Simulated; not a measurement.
Born–Oppenheimer molecular dynamics of a periodic cell of 17 atoms, CuSi8Pt8 (host SiPt, host structure Pnma, interstitial Cu). It goes on from the last frame of an earlier run, with new velocities.

Method: DFT PBE-D3(BJ), scalar-relativistic, plane waves, PAW. Settings: accuracy low, PAW set soft_1, cutoff 420 eV, k mesh 2x2x2, fermi-dirac smearing 0.15 eV, no spin polarisation.

```yaml
ensemble: NVT, Langevin thermostat
time_step: 3 fs
steps_asked: 300
set_temperature: 2100 K
friction: 0.005 /fs
seed: 6912
```

Frames 3 fs apart, positions in Å.

Velocities at 690.0 fs (Å/ps):

```
Si 8.14 4.38 8.49
Si -9.21 -0.71 5.34
Si 8.95 7.16 -0.17
Si 4.86 2.31 -0.12
Pt -4.98 6.12 -0.39
Pt 4.45 -2.45 1.62
Pt 1.36 -0.23 -2.85
Pt 0.82 -3.49 1.51
Si 10.52 3.73 12.40
Si -3.40 -0.76 -8.64
Si 3.33 5.96 -0.50
Si 8.06 8.70 -9.74
Pt -0.18 -2.70 -6.05
Pt 5.59 -0.43 -4.73
Pt 3.57 2.53 2.88
Pt 1.91 -0.86 0.09
Cu 0.74 2.22 8.80
```

```xyz
17
Lattice="-5.6330 -3.6074 0.0000 5.6330 -3.6074 0.0000 0.0000 0.0000 5.9420" Properties=species:S:1:pos:R:3 time_fs=690.0 energy_less_start_eV=0.605 T=1969
Si 4.248 -2.539 1.139
Si -3.683 -4.376 6.255
Si 1.096 -2.717 3.420
Si -0.740 -4.434 3.974
Pt 3.220 -2.596 5.071
Pt -2.670 -4.387 2.584
Pt 0.271 -6.614 5.414
Pt 0.164 -1.118 1.852
Si -1.338 -2.859 1.002
Si 2.350 -4.584 5.786
Si 0.973 -6.517 3.175
Si -0.888 -0.883 4.116
Pt -2.502 -2.898 4.865
Pt 2.786 -5.230 2.381
Pt 0.452 -3.121 5.527
Pt 0.242 -4.564 1.809
Cu 2.130 -2.927 1.495
17
Lattice="-5.6330 -3.6074 0.0000 5.6330 -3.6074 0.0000 0.0000 0.0000 5.9420" Properties=species:S:1:pos:R:3 time_fs=693.0 energy_less_start_eV=0.571 T=1979
Si 4.273 -2.526 1.164
Si -3.711 -4.382 6.269
Si 1.123 -2.696 3.417
Si -0.725 -4.428 3.972
Pt 3.205 -2.578 5.071
Pt -2.656 -4.393 2.587
Pt 0.275 -6.616 5.404
Pt 0.167 -1.128 1.857
Si -1.310 -2.851 1.042
Si 2.339 -4.587 5.762
Si 0.985 -6.497 3.171
Si -0.868 -0.860 4.085
Pt -2.502 -2.906 4.846
Pt 2.803 -5.231 2.367
Pt 0.463 -3.113 5.535
Pt 0.247 -4.567 1.809
Cu 2.130 -2.919 1.522
17
Lattice="-5.6330 -3.6074 0.0000 5.6330 -3.6074 0.0000 0.0000 0.0000 5.9420" Properties=species:S:1:pos:R:3 time_fs=696.0 energy_less_start_eV=0.626 T=2013
Si 4.297 -2.510 1.191
Si -3.737 -4.393 6.282
Si 1.155 -2.673 3.414
Si -0.712 -4.425 3.969
Pt 3.191 -2.560 5.070
Pt -2.642 -4.398 2.590
Pt 0.281 -6.616 5.394
Pt 0.169 -1.137 1.862
Si -1.292 -2.846 1.084
Si 2.325 -4.591 5.744
Si 1.000 -6.477 3.165
Si -0.854 -0.842 4.051
Pt -2.502 -2.913 4.827
Pt 2.822 -5.231 2.353
Pt 0.473 -3.105 5.544
Pt 0.253 -4.572 1.808
Cu 2.130 -2.909 1.548
17
Lattice="-5.6330 -3.6074 0.0000 5.6330 -3.6074 0.0000 0.0000 0.0000 5.9420" Properties=species:S:1:pos:R:3 time_fs=699.0 energy_less_start_eV=0.748 T=1810
Si 4.324 -2.494 1.219
Si -3.758 -4.409 6.300
Si 1.192 -2.646 3.413
Si -0.698 -4.426 3.969
Pt 3.175 -2.543 5.068
Pt -2.631 -4.403 2.593
Pt 0.288 -6.614 5.383
Pt 0.170 -1.146 1.865
Si -1.283 -2.845 1.126
Si 2.312 -4.597 5.734
Si 1.017 -6.456 3.163
Si -0.850 -0.833 4.015
Pt -2.502 -2.923 4.808
Pt 2.841 -5.231 2.340
Pt 0.482 -3.097 5.551
Pt 0.259 -4.577 1.809
Cu 2.132 -2.897 1.573
17
Lattice="-5.6330 -3.6074 0.0000 5.6330 -3.6074 0.0000 0.0000 0.0000 5.9420" Properties=species:S:1:pos:R:3 time_fs=702.0 energy_less_start_eV=0.916 T=1756
Si 4.346 -2.486 1.243
Si -3.772 -4.431 6.319
Si 1.230 -2.617 3.415
Si -0.682 -4.428 3.976
Pt 3.162 -2.528 5.065
Pt -2.621 -4.410 2.595
Pt 0.296 -6.612 5.375
Pt 0.169 -1.153 1.868
Si -1.285 -2.850 1.167
Si 2.301 -4.604 5.732
Si 1.039 -6.433 3.164
Si -0.853 -0.830 3.978
Pt -2.502 -2.933 4.792
Pt 2.861 -5.230 2.327
Pt 0.491 -3.089 5.558
Pt 0.266 -4.579 1.812
Cu 2.134 -2.886 1.599
17
Lattice="-5.6330 -3.6074 0.0000 5.6330 -3.6074 0.0000 0.0000 0.0000 5.9420" Properties=species:S:1:pos:R:3 time_fs=705.0 energy_less_start_eV=1.072 T=1658
Si 4.365 -2.489 1.261
Si -3.779 -4.457 6.332
Si 1.266 -2.586 3.424
Si -0.667 -4.434 3.991
Pt 3.150 -2.513 5.061
Pt -2.609 -4.415 2.596
Pt 0.303 -6.608 5.368
Pt 0.168 -1.157 1.871
Si -1.297 -2.857 1.205
Si 2.291 -4.615 5.735
Si 1.069 -6.413 3.170
Si -0.855 -0.831 3.946
Pt -2.503 -2.942 4.777
Pt 2.880 -5.229 2.311
Pt 0.501 -3.081 5.563
Pt 0.274 -4.580 1.817
Cu 2.139 -2.878 1.620
17
Lattice="-5.6330 -3.6074 0.0000 5.6330 -3.6074 0.0000 0.0000 0.0000 5.9420" Properties=species:S:1:pos:R:3 time_fs=708.0 energy_less_start_eV=1.161 T=1633
Si 4.385 -2.499 1.275
Si -3.773 -4.484 6.332
Si 1.297 -2.552 3.444
Si -0.653 -4.441 4.015
Pt 3.139 -2.498 5.058
Pt -2.597 -4.420 2.597
Pt 0.308 -6.603 5.361
Pt 0.166 -1.158 1.872
Si -1.312 -2.866 1.236
Si 2.282 -4.631 5.745
Si 1.098 -6.397 3.180
Si -0.858 -0.832 3.920
Pt -2.502 -2.950 4.762
Pt 2.898 -5.226 2.297
Pt 0.512 -3.072 5.568
Pt 0.283 -4.579 1.822
Cu 2.150 -2.872 1.637
17
Lattice="-5.6330 -3.6074 0.0000 5.6330 -3.6074 0.0000 0.0000 0.0000 5.9420" Properties=species:S:1:pos:R:3 time_fs=711.0 energy_less_start_eV=1.199 T=1680
Si 4.404 -2.513 1.288
Si -3.755 -4.511 6.319
Si 1.324 -2.518 3.474
Si -0.641 -4.451 4.041
Pt 3.130 -2.479 5.054
Pt -2.585 -4.425 2.597
Pt 0.313 -6.597 5.354
Pt 0.163 -1.159 1.871
Si -1.325 -2.873 1.260
Si 2.273 -4.649 5.761
Si 1.129 -6.380 3.191
Si -0.867 -0.833 3.900
Pt -2.503 -2.958 4.748
Pt 2.916 -5.223 2.284
Pt 0.522 -3.061 5.572
Pt 0.291 -4.578 1.828
Cu 2.164 -2.866 1.652
17
Lattice="-5.6330 -3.6074 0.0000 5.6330 -3.6074 0.0000 0.0000 0.0000 5.9420" Properties=species:S:1:pos:R:3 time_fs=714.0 energy_less_start_eV=1.220 T=1705
Si 4.420 -2.533 1.301
Si -3.731 -4.539 6.299
Si 1.345 -2.488 3.510
Si -0.625 -4.465 4.066
Pt 3.120 -2.461 5.048
Pt -2.573 -4.430 2.596
Pt 0.317 -6.588 5.347
Pt 0.158 -1.159 1.873
Si -1.337 -2.887 1.276
Si 2.260 -4.667 5.781
Si 1.163 -6.359 3.204
Si -0.883 -0.836 3.888
Pt -2.507 -2.965 4.735
Pt 2.932 -5.216 2.273
Pt 0.530 -3.051 5.576
Pt 0.300 -4.579 1.835
Cu 2.178 -2.860 1.660
17
Lattice="-5.6330 -3.6074 0.0000 5.6330 -3.6074 0.0000 0.0000 0.0000 5.9420" Properties=species:S:1:pos:R:3 time_fs=717.0 energy_less_start_eV=1.211 T=1688
Si 4.430 -2.558 1.317
Si -3.700 -4.567 6.278
Si 1.361 -2.461 3.546
Si -0.611 -4.483 4.096
Pt 3.111 -2.446 5.041
Pt -2.564 -4.436 2.595
Pt 0.320 -6.579 5.340
Pt 0.150 -1.160 1.875
Si -1.341 -2.909 1.280
Si 2.245 -4.683 5.804
Si 1.197 -6.336 3.213
Si -0.905 -0.841 3.886
Pt -2.512 -2.972 4.724
Pt 2.948 -5.205 2.263
Pt 0.537 -3.041 5.580
Pt 0.308 -4.579 1.842
Cu 2.195 -2.861 1.661
17
Lattice="-5.6330 -3.6074 0.0000 5.6330 -3.6074 0.0000 0.0000 0.0000 5.9420" Properties=species:S:1:pos:R:3 time_fs=720.0 energy_less_start_eV=1.189 T=1621
Si 4.439 -2.586 1.330
Si -3.668 -4.588 6.253
Si 1.372 -2.433 3.575
Si -0.597 -4.505 4.130
Pt 3.105 -2.431 5.032
Pt -2.555 -4.441 2.595
Pt 0.319 -6.571 5.334
Pt 0.141 -1.158 1.877
Si -1.343 -2.934 1.269
Si 2.232 -4.698 5.831
Si 1.228 -6.315 3.216
Si -0.934 -0.847 3.892
Pt -2.518 -2.980 4.715
Pt 2.962 -5.191 2.252
Pt 0.541 -3.031 5.583
Pt 0.316 -4.576 1.848
Cu 2.215 -2.868 1.661
17
Lattice="-5.6330 -3.6074 0.0000 5.6330 -3.6074 0.0000 0.0000 0.0000 5.9420" Properties=species:S:1:pos:R:3 time_fs=723.0 energy_less_start_eV=1.189 T=1654
Si 4.449 -2.614 1.342
Si -3.638 -4.605 6.232
Si 1.375 -2.406 3.595
Si -0.583 -4.527 4.163
Pt 3.100 -2.418 5.024
Pt -2.544 -4.445 2.594
Pt 0.316 -6.564 5.328
Pt 0.132 -1.154 1.877
Si -1.343 -2.962 1.249
Si 2.222 -4.717 5.857
Si 1.255 -6.294 3.212
Si -0.970 -0.851 3.907
Pt -2.523 -2.989 4.709
Pt 2.978 -5.177 2.241
Pt 0.545 -3.021 5.587
Pt 0.322 -4.574 1.853
Cu 2.236 -2.875 1.664
```

Of the whole run (900 fs, mean temperature of the second half 1642 K): The mean temperature of the second half is 22 % below the set value. A run of 0.9 ps of so small a system gives no equilibrium averages. Limits of this set-up: coarse k mesh, odd electron count without spin, low accuracy level.

Run time: 32 min on 2 threads of Arm Neoverse V1, with other jobs on the host, peak memory 0.82 GiB.
